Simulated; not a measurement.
# B71N72 defect cell: relaxing the atoms and single point, part 2 of 4

The task, for B71N72 defect cell: 5 runs in a chain (relaxing the atoms and single point).

DFT PBE, scalar-relativistic, plane waves, PAW. Earlier steps stand in the parts before.

### 3 Single point

It takes the final geometry of step 2.

Contents of input.yaml:

```yaml
crystal:
  lattice:
    - [14.9894400006, -4.0e-10, 0.0]
    - [-7.4947200006, 12.9812358296, 0.0]
    - [0.0, 0.0, 6.6357]
  atoms:
    - { symbol: "N", position: [0.1135214032, 0.0531428713, 0.25], spin: 0.666667 }
    - { symbol: "N", position: [0.1135214032, 0.2270451986, 0.25], spin: 0.666667 }
    - { symbol: "N", position: [0.9396153364, 0.0531410015, 0.25], spin: 0.666666 }
    - { symbol: B, position: [0.0552218062, 0.2760566246, 0.25] }
    - { symbol: B, position: [0.0552218062, 0.9458318483, 0.25] }
    - { symbol: B, position: [0.2208323231, 0.1114421707, 0.25] }
    - { symbol: B, position: [0.2208323231, 0.2760568191, 0.25] }
    - { symbol: B, position: [0.8906058224, 0.1114427954, 0.25] }
    - { symbol: B, position: [0.8906058224, 0.9458296937, 0.25] }
    - { symbol: "N", position: [0.2787319263, 0.2226992965, 0.25] }
    - { symbol: "N", position: [0.943964648, 0.2226995033, 0.25] }
    - { symbol: "N", position: [0.943964648, 0.8879318113, 0.25] }
    - { symbol: "N", position: [0.0555574085, 0.1111120376, 0.75] }
    - { symbol: B, position: [0.1108786723, 0.0557907988, 0.75] }
    - { symbol: B, position: [0.1108786723, 0.2217545401, 0.75] }
    - { symbol: B, position: [0.9449149571, 0.0557908119, 0.75] }
    - { symbol: "N", position: [0.1112007543, 0.3892940742, 0.25] }
    - { symbol: "N", position: [0.1112007543, 0.8885733467, 0.25] }
    - { symbol: "N", position: [0.278090827, 0.055463333, 0.25] }
    - { symbol: "N", position: [0.278090827, 0.3892941607, 0.25] }
    - { symbol: "N", position: [0.7773688741, 0.0554630771, 0.25] }
    - { symbol: "N", position: [0.7773688741, 0.8885724637, 0.25] }
    - { symbol: "N", position: [0.0554871891, 0.2777785252, 0.75] }
    - { symbol: "N", position: [0.0554871891, 0.9443753306, 0.75] }
    - { symbol: "N", position: [0.2222941395, 0.1111822852, 0.75] }
    - { symbol: "N", position: [0.2222941395, 0.277778521, 0.75] }
    - { symbol: "N", position: [0.8888909844, 0.1111823167, 0.75] }
    - { symbol: "N", position: [0.8888909844, 0.9443753344, 0.75] }
    - { symbol: B, position: [0.2220294821, 0.4440615142, 0.25] }
    - { symbol: B, position: [0.2220294821, 0.9446346345, 0.25] }
    - { symbol: B, position: [0.3886116489, 0.2776391578, 0.25] }
    - { symbol: B, position: [0.7226019475, 0.9446343071, 0.25] }
    - { symbol: B, position: [0.8890248082, 0.2776394002, 0.25] }
    - { symbol: B, position: [0.8890248082, 0.7780520747, 0.25] }
    - { symbol: B, position: [0.2774978183, 0.2220822425, 0.75] }
    - { symbol: B, position: [0.9445872722, 0.222082251, 0.75] }
    - { symbol: B, position: [0.9445872722, 0.8891716879, 0.75] }
    - { symbol: B, position: [0.055646956, 0.4442209555, 0.25] }
    - { symbol: B, position: [0.055646956, 0.7780926672, 0.25] }
    - { symbol: B, position: [0.3885714024, 0.1110172013, 0.25] }
    - { symbol: B, position: [0.3885714024, 0.4442208678, 0.25] }
    - { symbol: B, position: [0.722442485, 0.1110171861, 0.25] }
    - { symbol: B, position: [0.722442485, 0.7780919656, 0.25] }
    - { symbol: B, position: [0.1109421587, 0.3884778862, 0.75] }
    - { symbol: B, position: [0.1109421587, 0.8891309392, 0.75] }
    - { symbol: B, position: [0.2775385738, 0.055727352, 0.75] }
    - { symbol: B, position: [0.2775385738, 0.3884778884, 0.75] }
    - { symbol: B, position: [0.7781916522, 0.0557273702, 0.75] }
    - { symbol: B, position: [0.7781916522, 0.8891309486, 0.75] }
    - { symbol: "N", position: [0.4447063333, 0.2222693729, 0.25] }
    - { symbol: "N", position: [0.4447063333, 0.389103627, 0.25] }
    - { symbol: "N", position: [0.7775603014, 0.2222693826, 0.25] }
    - { symbol: "N", position: [0.7775603014, 0.7219575855, 0.25] }
    - { symbol: "N", position: [0.94439479, 0.3891037779, 0.25] }
    - { symbol: "N", position: [0.94439479, 0.7219576788, 0.25] }
    - { symbol: "N", position: [0.2222028836, 0.4444029413, 0.75] }
    - { symbol: "N", position: [0.2222028836, 0.9444666089, 0.75] }
    - { symbol: "N", position: [0.3890075273, 0.277837097, 0.75] }
    - { symbol: "N", position: [0.7222665948, 0.9444666307, 0.75] }
    - { symbol: "N", position: [0.888832395, 0.2778371168, 0.75] }
    - { symbol: "N", position: [0.888832395, 0.7776619449, 0.75] }
    - { symbol: "N", position: [0.2778648, 0.5557322118, 0.25] }
    - { symbol: "N", position: [0.2778648, 0.8887992549, 0.25] }
    - { symbol: "N", position: [0.6109314272, 0.888799047, 0.25] }
    - { symbol: "N", position: [0.0555013252, 0.4444326475, 0.75] }
    - { symbol: "N", position: [0.0555013252, 0.7777353443, 0.75] }
    - { symbol: "N", position: [0.3889341438, 0.1111681701, 0.75] }
    - { symbol: "N", position: [0.3889341438, 0.4444326404, 0.75] }
    - { symbol: "N", position: [0.722236864, 0.111168182, 0.75] }
    - { symbol: "N", position: [0.722236864, 0.7777353486, 0.75] }
    - { symbol: B, position: [0.4443420899, 0.2222518984, 0.75] }
    - { symbol: B, position: [0.4443420899, 0.3887568581, 0.75] }
    - { symbol: B, position: [0.7779126499, 0.2222519192, 0.75] }
    - { symbol: B, position: [0.7779126499, 0.7223273974, 0.75] }
    - { symbol: B, position: [0.944417616, 0.3887568819, 0.75] }
    - { symbol: B, position: [0.944417616, 0.7223274007, 0.75] }
    - { symbol: "N", position: [0.1112108251, 0.5556887921, 0.25] }
    - { symbol: "N", position: [0.1112108251, 0.7221886997, 0.25] }
    - { symbol: "N", position: [0.4444752925, 0.0554533157, 0.25] }
    - { symbol: "N", position: [0.4444752925, 0.5556886435, 0.25] }
    - { symbol: "N", position: [0.610974864, 0.0554532471, 0.25] }
    - { symbol: "N", position: [0.610974864, 0.7221882836, 0.25] }
    - { symbol: B, position: [0.2222703991, 0.6110660366, 0.25] }
    - { symbol: B, position: [0.2222703991, 0.7778710292, 0.25] }
    - { symbol: B, position: [0.3887929865, 0.6110659439, 0.25] }
    - { symbol: B, position: [0.3887929865, 0.9443937092, 0.25] }
    - { symbol: B, position: [0.5554270127, 0.2776705658, 0.25] }
    - { symbol: B, position: [0.5554270127, 0.4444231136, 0.25] }
    - { symbol: B, position: [0.5555977531, 0.7778707934, 0.25] }
    - { symbol: B, position: [0.5555977531, 0.9443936264, 0.25] }
    - { symbol: B, position: [0.7222408447, 0.2776705988, 0.25] }
    - { symbol: B, position: [0.7222408447, 0.6112369126, 0.25] }
    - { symbol: B, position: [0.8889936048, 0.4444232693, 0.25] }
    - { symbol: B, position: [0.8889936048, 0.6112370022, 0.25] }
    - { symbol: B, position: [0.2776466341, 0.5552904076, 0.75] }
    - { symbol: B, position: [0.2776466341, 0.8890228931, 0.75] }
    - { symbol: B, position: [0.6113791421, 0.8890229044, 0.75] }
    - { symbol: B, position: [0.1110077945, 0.5553962745, 0.75] }
    - { symbol: B, position: [0.1110077945, 0.7222781866, 0.75] }
    - { symbol: B, position: [0.4443913315, 0.0556617324, 0.75] }
    - { symbol: B, position: [0.4443913315, 0.5553962657, 0.75] }
    - { symbol: B, position: [0.6112732501, 0.0556617378, 0.75] }
    - { symbol: B, position: [0.6112732501, 0.7222781789, 0.75] }
    - { symbol: "N", position: [0.6111610867, 0.3889138767, 0.25] }
    - { symbol: "N", position: [0.7777502886, 0.3889139207, 0.25] }
    - { symbol: "N", position: [0.7777502886, 0.5555030345, 0.25] }
    - { symbol: "N", position: [0.2221976903, 0.6110870922, 0.75] }
    - { symbol: "N", position: [0.2221976903, 0.7777772647, 0.75] }
    - { symbol: "N", position: [0.3888922463, 0.6110870933, 0.75] }
    - { symbol: "N", position: [0.3888922463, 0.9444718197, 0.75] }
    - { symbol: "N", position: [0.5556193768, 0.2778249329, 0.75] }
    - { symbol: "N", position: [0.5556193768, 0.4444611106, 0.75] }
    - { symbol: "N", position: [0.5555824318, 0.7777772769, 0.75] }
    - { symbol: "N", position: [0.5555824318, 0.9444718215, 0.75] }
    - { symbol: "N", position: [0.7222083718, 0.2778249419, 0.75] }
    - { symbol: "N", position: [0.7222083718, 0.6110500966, 0.75] }
    - { symbol: "N", position: [0.8888445619, 0.4444611265, 0.75] }
    - { symbol: "N", position: [0.8888445619, 0.6110501021, 0.75] }
    - { symbol: B, position: [0.0556625422, 0.6111646044, 0.25] }
    - { symbol: B, position: [0.5554992715, 0.1110016642, 0.25] }
    - { symbol: B, position: [0.5554992715, 0.6111642739, 0.25] }
    - { symbol: "N", position: [0.6110897632, 0.2221822513, 0.25] }
    - { symbol: "N", position: [0.6110897632, 0.5555741786, 0.25] }
    - { symbol: "N", position: [0.9444819799, 0.5555743233, 0.25] }
    - { symbol: B, position: [0.6110979008, 0.3888822837, 0.75] }
    - { symbol: B, position: [0.7777872239, 0.3888822964, 0.75] }
    - { symbol: B, position: [0.7777872239, 0.5555715942, 0.75] }
    - { symbol: "N", position: [0.27783873, 0.7222526983, 0.25] }
    - { symbol: "N", position: [0.4444111977, 0.7222525992, 0.25] }
    - { symbol: "N", position: [0.4444111977, 0.8888252652, 0.25] }
    - { symbol: "N", position: [0.0555158488, 0.6110912578, 0.75] }
    - { symbol: "N", position: [0.5555782399, 0.1111536536, 0.75] }
    - { symbol: "N", position: [0.5555782399, 0.6110912529, 0.75] }
    - { symbol: B, position: [0.6111387567, 0.2222746864, 0.75] }
    - { symbol: B, position: [0.6111387567, 0.555530737, 0.75] }
    - { symbol: B, position: [0.9443948352, 0.5555307509, 0.75] }
    - { symbol: B, position: [0.3888870706, 0.7777768686, 0.25] }
    - { symbol: B, position: [0.7222205293, 0.444443598, 0.25] }
    - { symbol: B, position: [0.2777049177, 0.7221857922, 0.75] }
    - { symbol: B, position: [0.4444837455, 0.7221857947, 0.75] }
    - { symbol: B, position: [0.4444837455, 0.8889646175, 0.75] }
    - { symbol: "N", position: [0.388890794, 0.7777787304, 0.75] }
    - { symbol: "N", position: [0.7222241005, 0.4444453836, 0.75] }
magnetization:
  spin_polarized: true
total_charge: -1
scf:
  occupations:
    method: explicit
    values: { up: [[1, 1, 1]], down: [[0, 0.5, 0.5]] }
  n_extra_bands: 6
output:
  forces: true
  stress: false
  eigenvalues: true
kpoints:
  mp_grid: { grid: [1, 1, 1] }
hamiltonian:
  xc: pbe
```

The run is started by

```console
> dft run input.yaml --threads 8 --pin off --max-ram 18432MiB --backend cpu --events-out ev --progress --plain --runs-dir out
```

What it wrote, shortened:

```text
Warning: RAYON_NUM_THREADS=8 ignored (pool sized by the plan → 8); use --threads N
scf.n_extra_bands = 6 over 288 filled bands (N_el = 574.0): the run solves 294 bands
[...]
Pseudopotentials: kind: paw
Pseudopotential: N, paw, valence charge 5, recommended cutoff 420 eV (normal), N.paw
Pseudopotential: B, paw, valence charge 3, recommended cutoff 420 eV (normal), B.paw
Functional definition: PBE
[...]
Crystal: 143 atoms, lattice volume = 1291.184 Å³
[...]
Fermi energy:    7.232036 eV
[...]
--- Forces (eV/Å), atoms counted from 1 ---
  atom   1  N      0.04970152    -0.02882169     0.00000000
  atom   2  N     -0.00010956     0.05745362    -0.00000000
  atom   3  N     -0.04943655    -0.02854220     0.00000000
  atom   4  B      0.69658975     0.43652537    -0.00000000
  atom   5  B      0.72633694     0.38500174    -0.00000000
  atom   6  B      0.02975352    -0.82141950     0.00000000
  atom   7  B     -0.69649340     0.43647705    -0.00000000
  atom   8  B     -0.02949813    -0.82180811     0.00000000
[...]
--- Band table (eV) ---
[...]
```

Wall time 18 s (8 threads of Intel Xeon 6975P-C (Granite Rapids), shared host); peak memory 2.7 GiB.

### 4 Relaxing the atoms

It takes the final geometry of step 2.

input.yaml: that of step 3 with these lines changed.

```diff
@@ -165 +165,4 @@
   xc: pbe
+relax:
+  f_tol: 0.01
+  max_steps: 60
```

The run is started by

```console
> dft run input.yaml --threads 8 --pin off --max-ram 18432MiB --backend cpu --events-out ev --progress --plain --runs-dir out
```

What it wrote:

```text
Warning: RAYON_NUM_THREADS=8 ignored (pool sized by the plan → 8); use --threads N
scf.n_extra_bands = 6 over 288 filled bands (N_el = 574.0): the run solves 294 bands
Engine: dft, x86_64-unknown-linux-gnu
Pseudopotentials: kind: paw
Pseudopotential: N, paw, valence charge 5, recommended cutoff 420 eV (normal), N.paw
Pseudopotential: B, paw, valence charge 3, recommended cutoff 420 eV (normal), B.paw
Functional definition: PBE
  parameter kappa = 0.804
  parameter beta = 0.06672455060314922
  exchange = pbe_x(kappa = kappa, mu = beta*pi^2/3)
  correlation = pbe_c(beta = beta)
Crystal: 143 atoms, lattice volume = 1291.184 Å³
Basis set: ecut = 420 eV, 25241 PW (Γ), exchange–correlation on 216×216×90 points (8 copies of the dense FFT grid, shifted against one another)
Bands: 294, of which v1, the nominal top of the filled ones, is band 287 counted from 1 (286 counted from 0)
Symmetry: 4 space group operations
Space group: Amm2 (ITA 38), of the structure as read, at distance tolerance 1.1e-4 Å
k-points: 1
Non-local potential: N, projectors of the file, l = 0: 2, l = 1: 2, l = 2: 1
Non-local potential: B, projectors of the file, l = 0: 2, l = 1: 2, l = 2: 1
PAW form: soft (Blöchl's): semilocal exchange-correlation on the pseudo side does not see the compensation charge
PAW one-centre angular grid: N, 110 points (default); XC on 64 Gauss nodes
PAW one-centre angular grid: B, 110 points (default); XC on 64 Gauss nodes
Starting moments: Σ|m| = 2 μB on 3 of 143 sites
Initial wavefunctions: pseudopotential atomic-orbital guess
Functional: x = pbe(κ = 0.804, μ = 0.2195149727645171), c = pbe(β = 0.06672455060314922)
SCF iter   1: F=—  HF=-38972.999648 eV  |F-HF|=—  |Δ(HF+E_count)|=         —  Δρ=7.28e-2 (↑7.28e-2 ↓7.27e-2)  dr2=2.69e2  dr2_m=1.50e-1  M=2.000 μB ∫|m|=2.087 μB  β_m=0.30  ethr=3.10e-3  ⟨swp⟩=6.0  Hψ=2964  notcnv=0
preconditioner: auto → Resta (q_TF=auto, 2.383 Å⁻¹)  ε∞=4.5  [insulator: Δε(μ)=3.970 eV  Ē_g=13.211 eV  n_scr=292 (ndim 8)  ℏωp=24.8 eV  f_vac=0.000  ε∞_Penn≈4.5]
spin=Collinear: Resta preconditioning applied to the charge; magnetization (m = ρ↑ − ρ↓) channel mixes plain (no charge-response kernel on spin).
SCF iter   2: F=—  HF=-38912.707044 eV  |F-HF|=—  |Δ(HF+E_count)|=    6.03e1  Δρ=4.34e-2 (↑4.33e-2 ↓4.34e-2)  dr2=9.82e1  dr2_m=8.18e-2  M=2.000 μB ∫|m|=2.114 μB  β_m=0.30  ethr=3.10e-3  ⟨swp⟩=2.0  Hψ=1356  notcnv=0
SCF iter   3: F=—  HF=-38881.357322 eV  |F-HF|=—  |Δ(HF+E_count)|=    3.13e1  Δρ=1.99e-2 (↑1.96e-2 ↓1.99e-2)  dr2=1.54e1  dr2_m=4.65e-2  M=2.000 μB ∫|m|=2.141 μB  β_m=0.30  ethr=3.10e-3  ⟨swp⟩=2.5  Hψ=1177  notcnv=0
SCF iter   4: F=—  HF=-38876.252826 eV  |F-HF|=—  |Δ(HF+E_count)|=    5.10e0  Δρ=5.72e-3 (↑4.08e-3 ↓5.72e-3)  dr2=1.21e0  dr2_m=6.76e-2  M=2.000 μB ∫|m|=2.145 μB  β_m=0.30  ethr=2.68e-3  ⟨swp⟩=3.0  Hψ=1356  notcnv=0
SCF iter   5: F=—  HF=-38876.448749 eV  |F-HF|=—  |Δ(HF+E_count)|=   1.96e-1  Δρ=9.32e-3 (↑3.37e-3 ↓9.32e-3)  dr2=2.69e0  dr2_m=2.21e-1  M=2.000 μB ∫|m|=2.197 μB  β_m=0.30  ethr=2.10e-4  ⟨swp⟩=2.0  Hψ=1028  notcnv=0
SCF iter   6: F=—  HF=-38876.422744 eV  |F-HF|=—  |Δ(HF+E_count)|=   2.60e-2  Δρ=6.86e-3 (↑3.06e-3 ↓6.86e-3)  dr2=1.64e0  dr2_m=1.03e-1  M=2.000 μB ∫|m|=2.182 μB  β_m=0.30  ethr=2.10e-4  ⟨swp⟩=2.0  Hψ=1119  notcnv=0
SCF iter   7: F=—  HF=-38877.009246 eV  |F-HF|=—  |Δ(HF+E_count)|=   5.87e-1  Δρ=8.72e-3 (↑2.22e-3 ↓8.72e-3)  dr2=2.71e0  dr2_m=1.57e-1  M=2.000 μB ∫|m|=2.173 μB  β_m=0.30  ethr=2.10e-4  ⟨swp⟩=4.0  Hψ=1053  notcnv=0
SCF iter   8: F=—  HF=-38877.049517 eV  |F-HF|=—  |Δ(HF+E_count)|=   4.03e-2  Δρ=7.01e-3 (↑2.00e-3 ↓7.01e-3)  dr2=2.21e0  dr2_m=8.06e-2  M=2.000 μB ∫|m|=2.165 μB  β_m=0.30  ethr=2.10e-4  ⟨swp⟩=2.0  Hψ=805  notcnv=0
SCF iter   9: F=—  HF=-38876.882713 eV  |F-HF|=—  |Δ(HF+E_count)|=   1.67e-1  Δρ=5.12e-3 (↑1.67e-3 ↓5.12e-3)  dr2=1.32e0  dr2_m=3.76e-2  M=2.000 μB ∫|m|=2.161 μB  β_m=0.30  ethr=2.10e-4  ⟨swp⟩=2.0  Hψ=812  notcnv=0
[... 289 lines left out ...]
    - { symbol: N, position: [0.6106026996483719, 0.05539444723530139, 0.25] }
    - { symbol: N, position: [0.6106026996483718, 0.7218749190797368, 0.25] }
    - { symbol: B, position: [0.2223473661816817, 0.6112669966201669, 0.25] }
    - { symbol: B, position: [0.22234736618168166, 0.7777470362281812, 0.25] }
    - { symbol: B, position: [0.3889258446685565, 0.6112669791480879, 0.25] }
    - { symbol: B, position: [0.3889258446685564, 0.9443255321871349, 0.25] }
    - { symbol: B, position: [0.5554710010659027, 0.2777140207202247, 0.25] }
    - { symbol: B, position: [0.5554710010659029, 0.44442364701234455, 0.25] }
    - { symbol: B, position: [0.5554059373022773, 0.777747009853466, 0.25] }
    - { symbol: B, position: [0.5554059373022773, 0.9443255941154778, 0.25] }
    - { symbol: B, position: [0.7222491349292978, 0.2777140675037298, 0.25] }
    - { symbol: B, position: [0.7222491349292977, 0.6112017340922343, 0.25] }
    - { symbol: B, position: [0.8889588244907781, 0.4444237746313773, 0.25] }
    - { symbol: B, position: [0.888958824490778, 0.6112017165260671, 0.25] }
    - { symbol: B, position: [0.27764135212401864, 0.5552888353867933, 0.75] }
    - { symbol: B, position: [0.27764135212401864, 0.8890191834038917, 0.75] }
    - { symbol: B, position: [0.611371593328214, 0.8890191299974401, 0.75] }
    - { symbol: B, position: [0.11100905351135973, 0.5553962436019159, 0.75] }
    - { symbol: B, position: [0.11100905351135976, 0.7222794765761101, 0.75] }
    - { symbol: B, position: [0.44438104984317156, 0.05565148867908954, 0.75] }
    - { symbol: B, position: [0.4443810498431716, 0.5553962278307486, 0.75] }
    - { symbol: B, position: [0.6112642595964638, 0.05565150246630754, 0.75] }
    - { symbol: B, position: [0.6112642595964639, 0.7222794237968229, 0.75] }
    - { symbol: N, position: [0.6111887280451871, 0.38892769735592697, 0.25] }
    - { symbol: N, position: [0.7777451541800787, 0.3889276763676865, 0.25] }
    - { symbol: N, position: [0.7777451541800786, 0.5554841444790587, 0.25] }
    - { symbol: N, position: [0.22218573812643294, 0.6110839430307902, 0.75] }
    - { symbol: N, position: [0.2221857381264329, 0.7777684617623093, 0.75] }
    - { symbol: N, position: [0.3888920947971697, 0.6110839566988161, 0.75] }
    - { symbol: N, position: [0.38889209479716985, 0.9444748047650202, 0.75] }
    - { symbol: N, position: [0.5555964955143693, 0.27782211263508, 0.75] }
    - { symbol: N, position: [0.5555964955143693, 0.44444104954595576, 0.75] }
    - { symbol: N, position: [0.5555765910479369, 0.7777684611341409, 0.75] }
    - { symbol: N, position: [0.5555765910479367, 0.9444747965804621, 0.75] }
    - { symbol: N, position: [0.7222195548994923, 0.2778220808657044, 0.75] }
    - { symbol: N, position: [0.7222195548994925, 0.6110641407004546, 0.75] }
    - { symbol: N, position: [0.8888384523713928, 0.44444102252330553, 0.75] }
    - { symbol: N, position: [0.888838452371393, 0.6110640965147537, 0.75] }
    - { symbol: B, position: [0.05568729078139528, 0.6111769787240308, 0.25] }
    - { symbol: B, position: [0.5554956466837127, 0.11098556750656789, 0.25] }
    - { symbol: B, position: [0.5554956466837127, 0.6111767458438112, 0.25] }
    - { symbol: N, position: [0.6111294127234503, 0.22225264805415165, 0.25] }
    - { symbol: N, position: [0.6111294127234503, 0.5555434313359652, 0.25] }
    - { symbol: N, position: [0.9444201981083902, 0.5555434323875282, 0.25] }
    - { symbol: B, position: [0.6110633001319056, 0.388864983399286, 0.75] }
    - { symbol: B, position: [0.777795557734163, 0.3888650029031953, 0.75] }
    - { symbol: B, position: [0.7777955577341629, 0.555597221497634, 0.75] }
    - { symbol: N, position: [0.2779285191765945, 0.7222975929216304, 0.25] }
    - { symbol: N, position: [0.44437540167946865, 0.7222976122878672, 0.25] }
    - { symbol: N, position: [0.4443754016794687, 0.8887444560582681, 0.25] }
    - { symbol: N, position: [0.05548782843704808, 0.6110772475518573, 0.75] }
    - { symbol: N, position: [0.5555833307069643, 0.11117272319095592, 0.75] }
    - { symbol: N, position: [0.5555833307069644, 0.611077274182675, 0.75] }
    - { symbol: B, position: [0.611125042803213, 0.22225624196546437, 0.75] }
    - { symbol: B, position: [0.6111250428032131, 0.5555354675044153, 0.75] }
    - { symbol: B, position: [0.9444042928335862, 0.5555354797501263, 0.75] }
    - { symbol: B, position: [0.3888930899374162, 0.7777798783020414, 0.25] }
    - { symbol: B, position: [0.7222263066415269, 0.44444648665409675, 0.25] }
    - { symbol: B, position: [0.2776921253859819, 0.7221793960263241, 0.75] }
    - { symbol: B, position: [0.4444810611664695, 0.7221793807929656, 0.75] }
    - { symbol: B, position: [0.4444810611664695, 0.8889683470401705, 0.75] }
    - { symbol: N, position: [0.38888480673549825, 0.7777757367010824, 0.75] }
    - { symbol: N, position: [0.722218172885233, 0.44444241977594984, 0.75] }
```

Wall time 47 s (8 threads of Intel Xeon 6975P-C (Granite Rapids), shared host); peak memory 2.7 GiB.

Relaxation path:

```csv
step,energy from step 1 (eV/cell),largest force component (eV/Å)
1,0.0000,0.8215
2,-0.0561,0.3710
3,-0.0655,0.1114
4,-0.0682,0.0143
5,-0.0683,0.0028
```

Step 1 is the start.

[end of part 2 of 4]
